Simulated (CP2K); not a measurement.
# GFN1-xTB run of C2H6Ga (SMILES C[Ga]C), part 2 of 2

CP2K 2026.2. The steps go on from the part before.

## Step 3: The distorted shape, same level

The input, run.inp:

```
&GLOBAL
  PROJECT run
  RUN_TYPE ENERGY
  PRINT_LEVEL MEDIUM
&END GLOBAL

&FORCE_EVAL
  METHOD QS
  &DFT
    MULTIPLICITY 2
    SPIN_POLARIZED T
    &QS
      METHOD XTB
      EPS_DEFAULT 1.0E-10
      &XTB
        GFN_TYPE TBLITE
        &TBLITE
          METHOD GFN1
        &END TBLITE
        CHECK_ATOMIC_CHARGES F
      &END XTB
    &END QS
    &POISSON
      PERIODIC NONE
      POISSON_SOLVER ANALYTIC
    &END POISSON
    &SCF
      SCF_GUESS ATOMIC
      EPS_SCF 1.0E-06
      MAX_SCF 150
      ADDED_MOS 8
      &DIAGONALIZATION
        ALGORITHM STANDARD
      &END DIAGONALIZATION
      &MIXING
        METHOD DIRECT_P_MIXING
        ALPHA 0.4
      &END MIXING
      &SMEAR ON
        METHOD FERMI_DIRAC
        ELECTRONIC_TEMPERATURE [K] 300
        FIXED_MAGNETIC_MOMENT 1.0
      &END SMEAR
    &END SCF
    &PRINT
      &MOMENTS
        PERIODIC F
        REFERENCE COM
        MAX_MOMENT 1
      &END MOMENTS
      &MO ON
        ENERGIES T
        OCCUPATION_NUMBERS T
        NDIGITS 6
        &EACH
          QS_SCF 0
        &END EACH
        ADD_LAST NUMERIC
      &END MO
      &HIRSHFELD OFF
      &END HIRSHFELD
    &END PRINT
  &END DFT
  &SUBSYS
    &CELL
      ABC 21.3 20 18
      PERIODIC NONE
    &END CELL
    &COORD
      C     -2.360274     1.591679    -0.357829
      Ga    -0.657024     0.814219     0.339901
      C      0.160296    -0.710951    -0.659159
      H     -3.127944     0.811169    -0.355649
      H     -2.206124     1.908359    -1.394209
      H     -2.716344     2.439999     0.225071
      H      2.201980    -1.496820     0.318200
      H      0.355726    -0.393371    -1.688359
      H     -0.559534    -1.535021    -0.692839
    &END COORD
    &TOPOLOGY
      &CENTER_COORDINATES
      &END CENTER_COORDINATES
    &END TOPOLOGY
  &END SUBSYS
&END FORCE_EVAL
```

Launch:

```
$ OMP_NUM_THREADS=1 cp2k.psmp run.inp > run.out
```

What it wrote:

```text
CP2K| version string:                                       CP2K version 2026.2
 CP2K| Input file name                                                   run.inp

 GLOBAL| Basis set file name                                           BASIS_SET
 GLOBAL| Potential file name                                           POTENTIAL
 GLOBAL| Coordinate file name                                      __STD_INPUT__
 GLOBAL| Method name                                                        CP2K
 GLOBAL| Project name                                                        run
 GLOBAL| Run type                                                         ENERGY
 GLOBAL| FFT library                                                       FFTW3
 GLOBAL| Diagonalization library                                       ScaLAPACK
 GLOBAL| Global print level                                               MEDIUM
 GLOBAL| Total number of message passing processes                             1
 GLOBAL| Number of threads for this process                                    1
 GLOBAL| CPU model name                                                  UNKNOWN

 CELL| Volume [angstrom^3]:                                          7668.000000
 CELL| Vector a [angstrom]:      21.300     0.000     0.000   |a| =    21.300000
 CELL| Vector b [angstrom]:       0.000    20.000     0.000   |b| =    20.000000
 CELL| Vector c [angstrom]:       0.000     0.000    18.000   |c| =    18.000000
 CELL| Angle (b,c), alpha [degree]:                                    90.000000
 CELL| Angle (a,c), beta  [degree]:                                    90.000000
 CELL| Angle (a,b), gamma [degree]:                                    90.000000
 CELL| Numerically orthorhombic:                                             YES
 CELL| Periodicity                                                          NONE

 GENERATE|  Preliminary Number of Bonds generated:                             0
 GENERATE|  Achieved consistency in connectivity generation.

                  #####   #####        #     #   #     #       #
                 #     # #     #      #    ##### #     #   # #####  ####
                 #     # #           #       #   ###   #       #   #    #
                 #     #  #####     #        #   #  #  #   #   #   ######
                 #   # #       #   #         #   #   # #   #   #   #
                 #    #  #     #  #          #   #  #  # # #   #    #   #
                  #### #  #####  #           #   ###   ##  #   #     ###

                                   GFN1-xTB
                                 Version 0.0

 xTB| Parameter file                                             xTB1_parameters
 xTB| Basis expansion STO-NG                                                   6
 xTB| Basis expansion STO-NG for Hydrogen                                      4
 xTB| Repulsive pair potential accuracy                               0.1000E-09
 xTB| Repulsive enhancement factor                                      0.000000
 xTB| Halogen interaction potential                                            T
 xTB| Halogen interaction potential cutoff radius                         20.000
 xTB| Nonbonded interactions                                                   F
 xTB| vdW potential type:                                              DFTD3(BJ)
 xTB| D3 Dispersion: Parameter                                         dftd3.dat
 xTB| Huckel constants ks kp kd                        1.850     2.250     2.000
 xTB| Huckel constants ksp k2sh                                  2.080     2.850
 xTB| Mataga-Nishimoto exponent                                            2.000
 xTB| Repulsion potential exponent                                         1.500
 xTB| Coordination number scaling kcn(s) kcn(p) kc     0.006    -0.003    -0.005
 xTB| Electronegativity scaling                                           -0.007
 xTB| Halogen potential scaling kxr kx2                          1.300     0.440
 xTB| SCC mixer:                                                       AUTO
 xTB| tblite accuracy:                                                 1.000E+00
 xTB| tblite SCC mixer damping:                                            0.400
 xTB| tblite SCC mixer iterations:                                           250
 xTB| tblite SCC mixer memory:                                               250
 xTB| tblite SCC mixer solver:                                         GVD
 xTB| tblite SCC mixer omega0:                                         1.000E-02
 xTB| tblite SCC mixer min weight:                                     1.000E+00
 xTB| tblite SCC mixer max weight:                                     1.000E+05
 xTB| tblite SCC mixer weight factor:                                  1.000E-02

 ATOMIC KIND INFORMATION

  1. Atomic kind: C                                     Number of atoms:       2

     Orbital Basis Set                                                 C _STO-6G

       Number of orbital shell sets:                                           2
       Number of orbital shells:                                               2
       Number of primitive Cartesian functions:                               12
       Number of Cartesian basis functions:                                    4
       Number of spherical basis functions:                                    4
       Norm type:                                                              3

     AE Potential information for                                         Carbon
       Gaussian exponent of the core charge distribution:               3.373250
       Electronic configuration (s p d ...):                       2   2   0   0

[... 97 lines left out ...]
 Number of molecular orbitals:                                                29

 Spin 2

 Number of electrons:                                                          8
 Number of occupied orbitals:                                                  8
 Number of molecular orbitals:                                                16

 Number of orbital functions:                                                 29
 Number of independent orbital functions:                                     29

 SCF WAVEFUNCTION OPTIMIZATION

  Step     Update method      Time    Convergence         Total energy    Change
  ------------------------------------------------------------------------------
     1 TBLite/Diag 0.40E+00    0.0     0.85954681        -8.0881090901 -8.09E+00
     2 TBLite/Diag 0.40E+00    0.0     0.86829903        -8.4163113616 -3.28E-01
     3 TBLite/Diag 0.40E+00    0.0     0.19241192        -8.5407162941 -1.24E-01
     4 TBLite/Diag 0.40E+00    0.0     0.04108094        -8.5462119516 -5.50E-03
     5 TBLite/Diag 0.40E+00    0.0     0.02224278        -8.5386269589  7.58E-03
     6 TBLite/Diag 0.40E+00    0.0     0.06177860        -8.5486089693 -9.98E-03
     7 TBLite/Diag 0.40E+00    0.0     0.03753481        -8.5534658753 -4.86E-03
     8 TBLite/Diag 0.40E+00    0.0     0.01026217        -8.5537584971 -2.93E-04
     9 TBLite/Diag 0.40E+00    0.0     0.00837811        -8.5539770965 -2.19E-04
    10 TBLite/Diag 0.40E+00    0.0     0.00386034        -8.5540191899 -4.21E-05
    11 TBLite/Diag 0.40E+00    0.0     0.00136533        -8.5540216180 -2.43E-06
    12 TBLite/Diag 0.40E+00    0.0     0.00090940        -8.5540221230 -5.05E-07
    13 TBLite/Diag 0.40E+00    0.0     0.00038307        -8.5540220476  7.54E-08
    14 TBLite/Diag 0.40E+00    0.0     0.00017247        -8.5540221670 -1.19E-07
    15 TBLite/Diag 0.40E+00    0.0     0.00013610        -8.5540221799 -1.30E-08
    16 TBLite/Diag 0.40E+00    0.0     0.00000330        -8.5540221801 -1.52E-10
    17 TBLite/Diag 0.40E+00    0.0     0.00000755        -8.5540221802 -8.89E-11
    18 TBLite/Diag 0.40E+00    0.0     0.00000088        -8.5540221802 -1.77E-12

  *** SCF run converged in    18 steps ***

  Core Hamiltonian energy:                                     -8.64178835542287
  Repulsive potential energy:                                   0.09638203225104
  Electrostatic energy:                                         0.01377949743838
  Self-consistent dispersion energy:                            0.00000000000000
  Non-self consistent dispersion energy:                       -0.00226944107889
  Correction for halogen bonding:                               0.00000000000000
  Electronic entropic energy:                                  -0.00000014025398
  Fermi energy:                                                -0.31880589781580

  Total energy:                                                -8.55402218017640
  Total energy (extrapolated to T->0):                         -8.55402211004941

 MULLIKEN POPULATION ANALYSIS

 # Atom  Element  Kind  Atomic population (alpha,beta)   Net charge  Spin moment
      1   C          1           2.093536     2.113595    -0.207131    -0.020059
      3   C          1           2.322745     1.941688    -0.264432     0.381057
      2   Ga         2           1.275319     1.320109     0.404572    -0.044790
[... 5 lines of this table left out ...]
      9   H          3           0.468886     0.486546     0.044569    -0.017660
 # Total charge and spin         9.000000     8.000000     0.000000

 TB_DIPOLE| Dipole type                                             non-periodic
 TB_DIPOLE| Ref. Point [Bohr]      19.51712370      19.35062795      18.43063511
 TB_DIPOLE| Moment [a.u.]          -1.11030961       1.12365764       0.27053292
 TB_DIPOLE| Moment [Debye]         -2.82212526       2.85605257       0.68762602
 TB_DIPOLE| Derivative [a.u.]       0.00000000       0.00000000       0.00000000

 MO| ALPHA EIGENVALUES AND OCCUPATION NUMBERS
 MO|
 MO|  Index      Eigenvalue [a.u.]        Eigenvalue [eV]             Occupation
 MO|      1              -0.623488             -16.965966               1.000000
 MO|      2              -0.578258             -15.735208               1.000000
 MO|      3              -0.526360             -14.322989               1.000000
[... 25 lines of this table left out ...]
 MO|     29               0.736266              20.034820               0.000000
 MO| Sum:                                                               9.000000
 MO| E(Fermi):           -0.312739 a.u.         -8.510058 eV

 MO| BETA EIGENVALUES AND OCCUPATION NUMBERS
 MO|
 MO|  Index      Eigenvalue [a.u.]        Eigenvalue [eV]             Occupation
 MO|      1              -0.623992             -16.979674               1.000000
 MO|      2              -0.570678             -15.528949               1.000000
 MO|      3              -0.524704             -14.277927               1.000000
[... 12 lines of this table left out ...]
 MO|     16              -0.099642              -2.711398               0.000000
 MO| Sum:                                                               8.000000
 MO| E(Fermi):           -0.324873 a.u.         -8.840241 eV

 ENERGY| Total FORCE_EVAL ( QS ) energy [hartree]             -8.554022180176400

 MEMORY| Estimated peak process memory [MiB]                                 144

 -------------------------------------------------------------------------------
 ----                             MULTIGRID INFO                            ----
 -------------------------------------------------------------------------------
 total grid count     :          1560              cutoff [a.u.]            1.00

 -------------------------------------------------------------------------------
 -                                                                             -
 -                                T I M I N G                                  -
 -                                                                             -
 -------------------------------------------------------------------------------
 SUBROUTINE                       CALLS  ASD         SELF TIME        TOTAL TIME
                                MAXIMUM       AVERAGE  MAXIMUM  AVERAGE  MAXIMUM
 CP2K                                 1  1.0    0.004    0.004    0.079    0.079
 qs_energies                          1  2.0    0.000    0.000    0.067    0.067
 scf_env_do_scf                       1  3.0    0.000    0.000    0.062    0.062
 scf_env_do_scf_inner_loop           18  4.0    0.002    0.002    0.062    0.062
 qs_scf_new_mos                      18  5.0    0.000    0.000    0.054    0.054
 calculate_dm_sparse                 38  6.0    0.000    0.000    0.030    0.030
 cp_dbcsr_plus_fm_fm_t               38  7.0    0.000    0.000    0.030    0.030
 dbcsr_multiply_generic              38  8.0    0.001    0.001    0.022    0.022
 make_m2s                            76  9.0    0.001    0.001    0.012    0.012
 copy_dbcsr_to_fm                    72  6.4    0.001    0.001    0.011    0.011
 dbcsr_complete_redistribute        147  8.2    0.005    0.005    0.010    0.010
 qs_diis_b_step                      17  6.0    0.000    0.000    0.009    0.009
 eigensolver                         37  6.0    0.002    0.002    0.008    0.008
 qs_init_subsys                       1  2.0    0.002    0.002    0.007    0.007
 copy_fm_to_dbcsr                    75  8.0    0.000    0.000    0.006    0.006
 -------------------------------------------------------------------------------

 -------------------------------------------------------------------------------
```

Wall time 0.46 s (1 thread of Arm Neoverse N1, shared host); peak memory 0.14 GiB.

## Step 4: Summary of results

This closing draws on all 2 parts.

Level: GFN1-xTB.

| quantity | value |
| --- | --- |
| first shape: total energy | -8.68137 Eh |
| first shape: dipole moment (from atomic charges alone) | 0.84 D |
| first shape: HOMO energy (highest over α and β) | -8.09 eV |
| first shape: LUMO energy (lowest over α and β) | -7.74 eV |
| first shape: dispersion energy | -5.46 kJ/mol |
| distorted shape: total energy | -8.55402 Eh |
| distorted shape: dipole moment (from atomic charges alone) | 4.07 D |
| distorted shape: HOMO energy (highest over α and β) | -8.82 eV |
| distorted shape: LUMO energy (lowest over α and β) | -8.20 eV |
| distorted shape: dispersion energy | -5.96 kJ/mol |
| energy change with the C3–H7 bond stretched from 1.089 to 2.396 Å | 3.465 eV |

With the C3–H7 bond stretched from 1.089 to 2.396 Å the energy rises by 3.47 eV (80 kcal/mol). The first shape isn't relaxed at this level, so the change isn't measured from a minimum. The dipole (first shape) comes from point charges on the atoms alone, without atomic dipoles, so it is partial. The dipole (distorted shape) comes from point charges on the atoms alone, without atomic dipoles, so it is partial.
